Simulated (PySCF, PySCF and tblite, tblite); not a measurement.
# C4H2N2SSe: telling isomers apart by computed NMR, part 3 of 3

PySCF and tblite. Atoms count from 0. The steps go on from the part before.

## Step 18: GFN2-xTB relaxation, isomer E, conformer 1

Job settings and geometry (Å):

```
{"job": {"xc": "GFN2-xTB", "basis": "xTB", "kind": "relax"}, "charge": 0, "multiplicity": 1}
N      1.093800     2.654200    -0.271800
C      0.510400     1.658100    -0.195700
C     -0.183700     0.402500    -0.077000
C     -1.552300     0.329100     0.282300
N     -2.077500    -0.932200     0.354600
S     -0.829700    -1.941900    -0.074900
C      0.387500    -0.826800    -0.333600
Se     2.197600    -1.211600    -0.850700
H     -2.144800     1.190800     0.520700
H      2.607600    -1.317700     0.623600
```

The log of the run:

```text
step      E/eV     max force
  0    -592.16193    3.677
  1    -592.40893    2.754
  2    -592.37550    5.296
  3    -592.50674    0.544
  4    -592.51769    0.350
  5    -592.52416    0.321
  6    -592.52803    0.149
  7    -592.52971    0.127
  8    -592.53126    0.113
  9    -592.53199    0.108
 10    -592.53261    0.085
 11    -592.53307    0.073
 12    -592.53349    0.084
 13    -592.53386    0.070
 14    -592.53424    0.078
 15    -592.53461    0.061
 16    -592.53488    0.049
 17    -592.53505    0.041
 18    -592.53519    0.037
 19    -592.53519    0.037
 20    -592.53526    0.038
 21    -592.53528    0.144
 22    -592.53540    0.030
 23    -592.53544    0.033
 24    -592.53559    0.050
 25    -592.53569    0.037
 26    -592.53579    0.029
 27    -592.53588    0.035
 28    -592.53595    0.028
 29    -592.53600    0.025
 30    -592.53604    0.024
 31    -592.53609    0.035
 32    -592.53614    0.038
 33    -592.53621    0.028
 34    -592.53628    0.034
 35    -592.53636    0.034
 36    -592.53644    0.039
 37    -592.53652    0.031
 38    -592.53656    0.016
 39    -592.53658    0.019
 40    -592.53662    0.023
 41    -592.53668    0.036
 42    -592.53678    0.040
 43    -592.53689    0.041
 44    -592.53705    0.052
 45    -592.53733    0.066
 46    -592.53791    0.144
 47    -592.53905    0.236
 48    -592.54218    0.367
 49    -592.54731    0.465
 50    -592.53425    0.846
 51    -592.55895    0.313
 52    -592.56560    0.254
 53    -592.58080    0.597
 54    -592.59365    0.501
 55    -592.61708    0.580
 56    -592.63038    0.679
 57    -592.65004    0.392
 58    -592.65705    0.447
 59    -592.66388    0.371
 60    -592.67873    0.304
 61    -592.69170    0.457
 62    -592.69934    0.284
 63    -592.70440    0.161
 64    -592.70753    0.145
 65    -592.70949    0.150
 66    -592.71069    0.098
 67    -592.71184    0.105
 68    -592.71288    0.129
 69    -592.71377    0.106
 70    -592.71443    0.076
 71    -592.71518    0.088
 72    -592.71613    0.096
 73    -592.71747    0.094
 74    -592.71856    0.101
 75    -592.71922    0.108
 76    -592.71969    0.084
 77    -592.72011    0.043
 78    -592.72037    0.028
 79    -592.72049    0.027
 80    -592.72056    0.024
 81    -592.72065    0.021
 82    -592.72073    0.025
 83    -592.72083    0.029
 84    -592.72091    0.045
 85    -592.72099    0.027
 86    -592.72105    0.024
 87    -592.72110    0.015
 88    -592.72112    0.011
 89    -592.72113    0.006
 90    -592.72113    0.005
 91    -592.72113    0.002
```

Gain 0.559 eV; displacement 0.55 Å root mean square.

## Step 19: Shieldings, isomer E, conformer 1: wB97X-D/pcSseg-1 in benzene

Job settings and geometry (Å):

```
{"job": {"xc": "wB97X-D", "basis": "pcSseg-1", "solvent": "benzene", "kind": "nmr", "pop": false}, "charge": 0, "multiplicity": 1}
N      1.370333     2.374573     0.027716
C      0.673936     1.462365     0.032930
C     -0.149598     0.328465     0.036373
C     -1.558340     0.325490     0.182525
N     -2.129368    -0.842434     0.159478
S     -1.046094    -2.046476    -0.038482
C      0.307419    -0.976314    -0.103692
Se     2.071856    -1.582497    -0.329722
H     -2.162485     1.207305     0.307629
H      2.631225    -0.245822    -0.297283
```

The log of the run:

```text
coarse grid: 49552 points
cycle   1  E = -3062.3804878940  dE =  8.366e-01  |g| = 8.910e-01  |ddm| = 3.721e+00
cycle   2  E = -3062.2838354213  dE =  9.665e-02  |g| = 1.027e+00  |ddm| = 1.625e+00
cycle   3  E = -3062.4844010579  dE = -2.006e-01  |g| = 2.347e-01  |ddm| = 1.038e+00
cycle   4  E = -3062.4952667272  dE = -1.087e-02  |g| = 5.774e-02  |ddm| = 2.034e-01
cycle   5  E = -3062.4957605842  dE = -4.939e-04  |g| = 1.316e-02  |ddm| = 6.707e-02
cycle   6  E = -3062.4958025086  dE = -4.192e-05  |g| = 6.674e-03  |ddm| = 2.318e-02
cycle   7  E = -3062.4958152202  dE = -1.271e-05  |g| = 1.868e-03  |ddm| = 1.016e-02
cycle   8  E = -3062.4958165719  dE = -1.352e-06  |g| = 7.384e-04  |ddm| = 3.538e-03
final grid: 102384 points
cycle   9  E = -3062.4956043323  dE = -2.194e-06  |g| = 1.194e-03  |ddm| = 4.463e-03
cycle  10  E = -3062.4956042851  dE =  4.722e-08  |g| = 1.443e-03  |ddm| = 1.911e-03
cycle  11  E = -3062.4956046964  dE = -4.113e-07  |g| = 1.772e-04  |ddm| = 1.036e-03
cycle  12  E = -3062.4956047065  dE = -1.008e-08  |g| = 1.190e-04  |ddm| = 2.956e-04
cycle  13  E = -3062.4956047124  dE = -5.897e-09  |g| = 3.665e-05  |ddm| = 2.219e-04
cycle  14  E = -3062.4956047132  dE = -7.917e-10  |g| = 2.250e-05  |ddm| = 8.258e-05
converged SCF energy = -3062.4956047132

GIAO shielding tensors (ppm)
atom      isotropic    diamagn.    paramagn.     s11        s22        s33       span
  0 N      -51.000     342.815    -393.815   -223.727   -151.711    222.438    446.165
  1 C       66.574     259.625    -193.051    -50.774    -42.636    293.133    343.907
  2 C       73.419     256.957    -183.538     -2.938     93.832    129.362    132.300
  3 C       22.356     245.486    -223.130    -53.613      6.196    114.485    168.097
  4 N      -71.980     330.293    -402.272   -327.081   -110.142    221.284    548.365
  5 S       78.071    1056.566    -978.495   -112.669    170.955    175.926    288.595
  6 C       -7.872     261.856    -269.728    -96.078    -53.275    125.738    221.816
  7 Se    1636.369    2995.122   -1358.753    877.610   1754.410   2277.086   1399.476
  8 H       23.271      28.355      -5.084     19.657     24.378     25.778      6.121
  9 H       26.162      28.763      -2.601     16.527     24.868     37.090     20.563
```

Wall time 30 s (1 thread of Arm Neoverse V2, shared host); peak memory 0.97 GiB.

This run: HOMO -8.89 eV, LUMO -0.21 eV; dipole 2.50 D.

## Step 20: Single-point energy, isomer E, conformer 1: B3LYP/def2-SVP in benzene

The job, as its differences from that of step 19:

```diff
@@ -1,2 +1,2 @@
-{"job": {"xc": "wB97X-D", "basis": "pcSseg-1", "solvent": "benzene", "kind": "nmr", "pop": false}, "charge": 0, "multiplicity": 1}
+{"job": {"xc": "B3LYP", "basis": "def2-SVP", "solvent": "benzene", "kind": "sp"}, "charge": 0, "multiplicity": 1}
 N      1.370333     2.374573     0.027716
```

The log of the run:

```text
coarse grid: 49552 points
cycle   1  E = -3062.2079824984  dE =  6.476e-01  |g| = 4.961e-01  |ddm| = 4.669e+00
cycle   2  E = -3061.9865077765  dE =  2.215e-01  |g| = 1.084e+00  |ddm| = 1.642e+00
cycle   3  E = -3062.2632534004  dE = -2.767e-01  |g| = 1.271e-01  |ddm| = 1.133e+00
cycle   4  E = -3062.2663211180  dE = -3.068e-03  |g| = 5.992e-02  |ddm| = 2.109e-01
cycle   5  E = -3062.2673138093  dE = -9.927e-04  |g| = 1.370e-02  |ddm| = 1.002e-01
cycle   6  E = -3062.2673553349  dE = -4.153e-05  |g| = 5.913e-03  |ddm| = 1.985e-02
cycle   7  E = -3062.2673624007  dE = -7.066e-06  |g| = 1.611e-03  |ddm| = 5.921e-03
final grid: 102384 points
cycle   8  E = -3062.2673468068  dE =  2.042e-06  |g| = 3.379e-03  |ddm| = 5.492e-03
cycle   9  E = -3062.2673360990  dE =  1.071e-05  |g| = 7.588e-03  |ddm| = 1.012e-02
cycle  10  E = -3062.2673494915  dE = -1.339e-05  |g| = 4.266e-04  |ddm| = 6.689e-03
cycle  11  E = -3062.2673495327  dE = -4.124e-08  |g| = 1.205e-04  |ddm| = 4.846e-04
cycle  12  E = -3062.2673495358  dE = -3.152e-09  |g| = 2.626e-05  |ddm| = 1.358e-04
cycle  13  E = -3062.2673495360  dE = -1.783e-10  |g| = 4.513e-06  |ddm| = 3.461e-05
converged SCF energy = -3062.2673495360
```

Wall time 9.1 s (1 thread of Arm Neoverse V2, shared host); peak memory 0.65 GiB.

Key values: HOMO -6.74 eV, LUMO -1.81 eV; dipole 2.58 D.

## Step 21: The ensemble, isomer E: properties at wB97X-D/pcSseg-1 in benzene

Job settings and geometry (Å):

```
{"job": {"study": "conf", "smiles": "N#Cc1cnsc1[SeH]", "search": {"seed": 6515, "n_embed": 60, "ff_keep": 14, "window": 2.5, "nmax": 3, "temps": [250, 298.15, 350], "t_ref": 298.15, "order": 0.002}, "level": {"nmr": {"xc": "wB97X-D", "basis": "pcSseg-1", "solvent": "benzene"}, "sp": {"xc": "B3LYP", "basis": "def2-SVP", "solvent": "benzene"}}, "kind": "conf"}, "charge": 0, "multiplicity": 1}
N      1.370333     2.374573     0.027716
C      0.673936     1.462365     0.032930
C     -0.149598     0.328465     0.036373
C     -1.558340     0.325490     0.182525
N     -2.129368    -0.842434     0.159478
S     -1.046094    -2.046476    -0.038482
C      0.307419    -0.976314    -0.103692
Se     2.071856    -1.582497    -0.329722
H     -2.162485     1.207305     0.307629
H      2.631225    -0.245822    -0.297283
```

The log of the run:

```text
conformer  sym    E(xTB)   E(DFT)   G(298.15 K)  weight  dipole/D
    1     Cs      0.000    0.000    0.000   1.0000    2.585

mean shielding (ppm) by class
class atoms           250 K   298.15 K      350 K
  0 N  0              -51.0      -51.0      -51.0
  1 C  1             66.574     66.574     66.574
  2 C  2             73.419     73.419     73.419
  3 C  3             22.356     22.356     22.356
  4 N  4             -71.98     -71.98     -71.98
  5 S  5             78.071     78.071     78.071
  6 C  6             -7.872     -7.872     -7.872
  7 Se 7           1636.369   1636.369   1636.369
  8 H  8             23.271     23.271     23.271
  9 H  9             26.162     26.162     26.162
```

The search (ETKDG, UFF, GFN2-xTB) embedded 60 structures, kept 1 distinct ones after the force field and 1 after xTB; 1 was carried on (window 2.5 kcal/mol at the search's own energies). Energies: B3LYP/def2-SVP in benzene with D3(BJ).

The conformers at 298 K:

| no. | group | mirror pair | ΔE xTB | ΔE DFT | ΔG | weight (%) | μ (D) | S5–C6–Se7–H9 (°) | A, B, C (GHz) |
| --- | --- | --- | --- | --- | --- | --- | --- | --- | --- |
| 1 | Cs | no | 0.00 | 0.00 | 0.00 | 100.0 | 2.58 | 180 | 1.54, 1.09, 0.64 |

Energies in kcal/mol. ΔG holds xTB vibrations and rotation, symmetry numbers and mirror pairs.

Shifts against references run at the same level ($^{1}$H TMS 31.82, $^{13}$C TMS 187.5 ppm of shielding), by class of atoms, at 298 K:

| atoms | environment | average |
| --- | --- | --- |
| C6 | substituted aromatic carbon next to the ring sulfur | 195.3 |
| C3 | aromatic CH next to a ring nitrogen | 165.1 |
| C1 | nitrile carbon | 120.9 |
| C2 | substituted aromatic carbon | 114.1 |
| H8 | hydrogen on an aromatic CH next to a ring nitrogen | 8.55 |
| H9 | hydrogen on a selenium bonded to C | 5.66 |
| N4 | pyridine-type nitrogen of an azole | -72.0 (σ) |
| N0 | nitrile nitrogen | -51.0 (σ) |
| S5 | aromatic ring sulfur | 78 (σ) |
| Se7 | selenium bonded to C, H | 1636 (σ) |

## Step 22: Shieldings, isomer C, conformer 1: PBE/pcSseg-1

Job settings and geometry (Å):

```
{"job": {"xc": "PBE", "basis": "pcSseg-1", "kind": "nmr", "pop": false}, "charge": 0, "multiplicity": 1}
N      1.408761     2.308881    -0.480184
C      0.670723     1.450531    -0.265495
C     -0.198148     0.368268    -0.005922
C     -1.547437     0.450673     0.217425
S     -2.196919    -1.101089     0.485890
N     -0.718177    -1.858451     0.308785
C      0.226948    -1.000972     0.059882
Se     1.973610    -1.630787    -0.175607
H     -2.156270     1.339073     0.232087
H      2.545791    -0.321473    -0.399388
```

The log of the run:

```text
coarse grid: 49552 points
cycle   1  E = -3061.6415387943  dE =  3.947e-01  |g| = 9.448e-01  |ddm| = 3.936e+00
cycle   2  E = -3061.2963857417  dE =  3.452e-01  |g| = 1.397e+00  |ddm| = 2.377e+00
cycle   3  E = -3061.5512432421  dE = -2.549e-01  |g| = 8.689e-01  |ddm| = 2.259e+00
cycle   4  E = -3061.7083143076  dE = -1.571e-01  |g| = 1.972e-01  |ddm| = 7.458e-01
cycle   5  E = -3061.7152848452  dE = -6.971e-03  |g| = 1.127e-01  |ddm| = 3.589e-01
cycle   6  E = -3061.7183607434  dE = -3.076e-03  |g| = 3.776e-02  |ddm| = 1.442e-01
cycle   7  E = -3061.7187173850  dE = -3.566e-04  |g| = 1.003e-02  |ddm| = 4.520e-02
cycle   8  E = -3061.7187386650  dE = -2.128e-05  |g| = 2.390e-03  |ddm| = 1.129e-02
cycle   9  E = -3061.7187400653  dE = -1.400e-06  |g| = 8.553e-04  |ddm| = 3.886e-03
final grid: 102384 points
cycle  10  E = -3061.7187718988  dE =  5.565e-07  |g| = 1.721e-03  |ddm| = 3.125e-03
cycle  11  E = -3061.7187690530  dE =  2.846e-06  |g| = 3.710e-03  |ddm| = 4.908e-03
cycle  12  E = -3061.7187725985  dE = -3.546e-06  |g| = 5.747e-04  |ddm| = 3.409e-03
cycle  13  E = -3061.7187726787  dE = -8.013e-08  |g| = 1.025e-04  |ddm| = 6.134e-04
cycle  14  E = -3061.7187726812  dE = -2.519e-09  |g| = 2.616e-05  |ddm| = 1.214e-04
cycle  15  E = -3061.7187726813  dE = -1.278e-10  |g| = 8.740e-06  |ddm| = 3.081e-05
converged SCF energy = -3061.7187726813

GIAO shielding tensors (ppm)
atom      isotropic    diamagn.    paramagn.     s11        s22        s33       span
  0 N      -59.819     342.779    -402.598   -226.521   -173.525    220.590    447.112
  1 C       63.881     258.848    -194.967    -51.309    -39.130    282.082    333.391
  2 C       70.065     257.379    -187.313     10.134     83.249    116.812    106.678
  3 C       23.267     252.343    -229.077    -73.135      6.240    136.695    209.830
  4 S       59.229    1055.796    -996.567   -128.132    148.990    156.829    284.961
  5 N      -53.318     328.145    -381.463   -278.898    -75.113    194.056    472.954
  6 C       13.444     251.820    -238.376    -43.673     -1.109     85.113    128.787
  7 Se    1603.307    2994.955   -1391.648    944.504   1696.125   2169.292   1224.789
  8 H       23.038      30.571      -7.534     21.922     22.457     24.734      2.812
  9 H       26.484      29.015      -2.532     16.576     25.982     36.893     20.316
```

Run time: 27 s. Hardware: 1 thread of Arm Neoverse V2, shared host; peak memory 0.88 GiB.

In short: HOMO -6.00 eV, LUMO -2.87 eV; dipole 2.35 D.

## Step 23: Boltzmann average, isomer C: properties at PBE/pcSseg-1

Job settings and geometry (Å):

```
{"job": {"study": "conf", "smiles": "N#Cc1csnc1[SeH]", "search": {"seed": 6515, "n_embed": 60, "ff_keep": 14, "window": 2.5, "nmax": 3, "temps": [250, 298.15, 350], "t_ref": 298.15, "order": 0.002}, "level": {"nmr": {"xc": "PBE", "basis": "pcSseg-1"}, "alter": {"geometry": "GFN1-xTB"}, "change": "PBE/pcSseg-1; GFN1-xTB geometries"}, "kind": "conf"}, "charge": 0, "multiplicity": 1}
N      1.408761     2.308881    -0.480184
C      0.670723     1.450531    -0.265495
C     -0.198148     0.368268    -0.005922
C     -1.547437     0.450673     0.217425
S     -2.196919    -1.101089     0.485890
N     -0.718177    -1.858451     0.308785
C      0.226948    -1.000972     0.059882
Se     1.973610    -1.630787    -0.175607
H     -2.156270     1.339073     0.232087
H      2.545791    -0.321473    -0.399388
```

The log of the run:

```text
conformer  sym    E(xTB)   E(DFT)   G(298.15 K)  weight  dipole/D
    1     Cs      0.000    0.000    0.000   1.0000    2.346

mean shielding (ppm) by class
class atoms           250 K   298.15 K      350 K
  0 N  0            -59.819    -59.819    -59.819
  1 C  1             63.881     63.881     63.881
  2 C  2             70.065     70.065     70.065
  3 C  3             23.267     23.267     23.267
  4 S  4             59.229     59.229     59.229
  5 N  5            -53.318    -53.318    -53.318
  6 C  6             13.444     13.444     13.444
  7 Se 7           1603.307   1603.307   1603.307
  8 H  8             23.038     23.038     23.038
  9 H  9             26.484     26.484     26.484
```

Against the first level, at 298 K (shieldings, ppm; largest changes first):

| atoms | wB97X-D/pcSseg-1 in benzene | PBE/pcSseg-1 | change |
| --- | --- | --- | --- |
| Se7 | 1649 | 1603 | -46 |
| S4 | 77 | 59 | -18 |
| C3 | 11.4 | 23.3 | +11.9 |
| N0 | -49.7 | -59.8 | -10.1 |
| C2 | 72.7 | 70.1 | -2.7 |
| C1 | 66.3 | 63.9 | -2.4 |
| C6 | 12.1 | 13.4 | +1.3 |
| N5 | -54.4 | -53.3 | +1.1 |
| H8 | 22.53 | 23.04 | +0.50 |
| H9 | 26.49 | 26.48 | -0.00 |

Weights: from B3LYP/def2-SVP in benzene energies 1: 100 %; from PBE/pcSseg-1 energies 1: 100 % (with a dispersion term where the level has one and the same thermal terms, so they don't follow from the SCF energies alone).

## Step 24: The test of assignment

Job settings and geometry (Å):

```
{"job": {"study": "set", "relation": "regioisomers", "members": [{"smiles": "[N:1]#[C:2][c:3]1[n:4][s:5][cH:6][c:7]1[SeH:8]"}, {"smiles": "[N:1]#[C:2][c:3]1[cH:4][c:5]([SeH:6])[n:7][s:8]1"}, {"smiles": "[N:1]#[C:2][c:3]1[cH:4][s:5][n:6][c:7]1[SeH:8]"}, {"smiles": "[N:1]#[C:2][c:3]1[s:4][n:5][cH:6][c:7]1[SeH:8]"}, {"smiles": "[N:1]#[C:2][c:3]1[cH:4][n:5][s:6][c:7]1[SeH:8]"}], "charge": 0, "search": {"seed": 6515, "n_embed": 60, "ff_keep": 14, "window": 2.5, "nmax": 3, "temps": [250, 298.15, 350], "t_ref": 298.15, "order": 0.002}, "level": {"nmr": {"xc": "wB97X-D", "basis": "pcSseg-1", "solvent": "benzene"}, "sp": {"xc": "B3LYP", "basis": "def2-SVP", "solvent": "benzene"}}, "dp4": {"C": [2.5, 10], "H": [0.2, 10]}, "second_levels": [{"nmr": {"xc": "PBE", "basis": "pcSseg-1"}, "wide": true, "alter": {"geometry": "GFN1-xTB"}, "change": "PBE/pcSseg-1; GFN1-xTB geometries"}], "kind": "set"}, "charge": 0, "multiplicity": 1}
N     -2.448031    -1.719988    -0.107482
C     -1.365089    -1.351378    -0.027908
C     -0.068518    -0.808057     0.058899
N      0.989741    -1.566486     0.231154
S      2.350196    -0.699044     0.297024
C      1.549637     0.802491     0.088533
C      0.201338     0.594020    -0.031916
Se    -1.081528     1.967416    -0.279729
H      2.082951     1.731436     0.064804
H     -2.201815     1.054244    -0.315906
```

The log of the run:

```text
isomer  G rel   conformers  SMILES
A     3.619      1   N#Cc1nscc1[SeH]
B     2.010      1   N#Cc1cc([SeH])ns1
C     0.000      1   N#Cc1csnc1[SeH]
D     1.753      1   N#Cc1sncc1[SeH]
E     0.445      1   N#Cc1cnsc1[SeH]

signals of isomer C at the second level: probabilities [0.0, 0.0, 0.93612, 0.0, 0.06388]
```

The 5 candidates (regioisomers), with energies and dipoles from their ensembles above, at 298 K; shieldings at wB97X-D/pcSseg-1 in benzene:

| isomer | SMILES | conformers | ΔE | ΔG | μ rms (D) |
| --- | --- | --- | --- | --- | --- |
| A | N#Cc1nscc1[SeH] | 1 | 3.73 | 3.62 | 4.81 |
| B | N#Cc1cc([SeH])ns1 | 1 | 2.17 | 2.01 | 2.78 |
| C | N#Cc1csnc1[SeH] | 1 | 0.00 | 0.00 | 2.90 |
| D | N#Cc1sncc1[SeH] | 1 | 1.79 | 1.75 | 2.38 |
| E | N#Cc1cnsc1[SeH] | 1 | 0.43 | 0.45 | 2.58 |

Energies in kcal/mol.

The signals of isomer C, computed at a second level (PBE/pcSseg-1 on GFN1-xTB geometries), stand in for a spectrum. The test takes 4 C values. Each candidate's shieldings are matched to them as sorted lists by a straight-line fit, or by a shift alone where signals are few or close (slope 1; a small slope inflates the errors), and the errors are weighed by Student-t tails (C: width 2.5 ppm).

| candidate | C slope | C mean error | C largest | P(C) | P(all) |
| --- | --- | --- | --- | --- | --- |
| A | 0.45 | 15.1 | 23.8 | 0.0 | 0.0 |
| B | 0.69 | 12.2 | 15.9 | 0.0 | 0.0 |
| C | 1.17 | 2.5 | 5.1 | 93.6 | 93.6 |
| D | 0.59 | 9.5 | 15.8 | 0.0 | 0.0 |
| E | 1.32 | 3.6 | 7.1 | 6.4 | 6.4 |

Errors in ppm, probabilities in per cent.

## Step 25: Outcome

What follows sums up all 3 parts.

| quantity | value |
| --- | --- |
| conformers, isomer A | 1; the first in weight is no. 1 (Cs), 100 % at 298 K |
| root-mean-square dipole, isomer A | 4.81 D |
| averaged $^{13}$C shifts, isomer A (wB97X-D/pcSseg-1 in benzene) | 157.7, 145.6, 142.9, 120.7 ppm |
| averaged $^{1}$H shifts, isomer A (wB97X-D/pcSseg-1 in benzene) | 8.54, 5.01 ppm |
| conformers, isomer B | 1; the first in weight is no. 1 (Cs), 100 % at 298 K |
| root-mean-square dipole, isomer B | 2.78 D |
| averaged $^{13}$C shifts, isomer B (wB97X-D/pcSseg-1 in benzene) | 170.8, 149.5, 141.1, 117.7 ppm |
| averaged $^{1}$H shifts, isomer B (wB97X-D/pcSseg-1 in benzene) | 7.69, 4.55 ppm |
| conformers, isomer C | 1; the first in weight is no. 1 (Cs), 100 % at 298 K |
| root-mean-square dipole, isomer C | 2.90 D |
| averaged $^{13}$C shifts, isomer C (wB97X-D/pcSseg-1 in benzene) | 176.1, 175.4, 121.2, 114.7 ppm |
| averaged $^{1}$H shifts, isomer C (wB97X-D/pcSseg-1 in benzene) | 9.29, 5.33 ppm |
| conformers, isomer D | 1; the first in weight is no. 1 (Cs), 100 % at 298 K |
| root-mean-square dipole, isomer D | 2.38 D |
| averaged $^{13}$C shifts, isomer D (wB97X-D/pcSseg-1 in benzene) | 161.7, 150.4, 139.3, 118.5 ppm |
| averaged $^{1}$H shifts, isomer D (wB97X-D/pcSseg-1 in benzene) | 8.50, 5.00 ppm |
| conformers, isomer E | 1; the first in weight is no. 1 (Cs), 100 % at 298 K |
| root-mean-square dipole, isomer E | 2.58 D |
| averaged $^{13}$C shifts, isomer E (wB97X-D/pcSseg-1 in benzene) | 195.3, 165.1, 120.9, 114.1 ppm |
| averaged $^{1}$H shifts, isomer E (wB97X-D/pcSseg-1 in benzene) | 8.55, 5.66 ppm |
| lowest in free energy | C, E, within 0.5 kcal/mol of one another |
| signals of C (PBE/pcSseg-1 on GFN1-xTB geometries) | best fit C, 94 % |

In words: The search found one conformer for isomer A in the window, so the averages are its own values. Protons on O, N, S or Se exchange and bind to solvent, so their values hold for the lone molecule only. Spin-orbit coupling is left out, which matters at and beside the heavy atoms. The search found one conformer for isomer B in the window, so the averages are its own values. The search found one conformer for isomer C in the window, so the averages are its own values. The search found one conformer for isomer D in the window, so the averages are its own values. The search found one conformer for isomer E in the window, so the averages are its own values. Between wB97X-D/pcSseg-1 in benzene and PBE/pcSseg-1, Se7 of isomer C changes most, by 46 ppm of raw shielding (the geometries differ too). The test names the right isomer, C, with 94 %. The stand-in spectrum is computed, so it shares conformers and some errors with the candidates; a measured one would test harder.
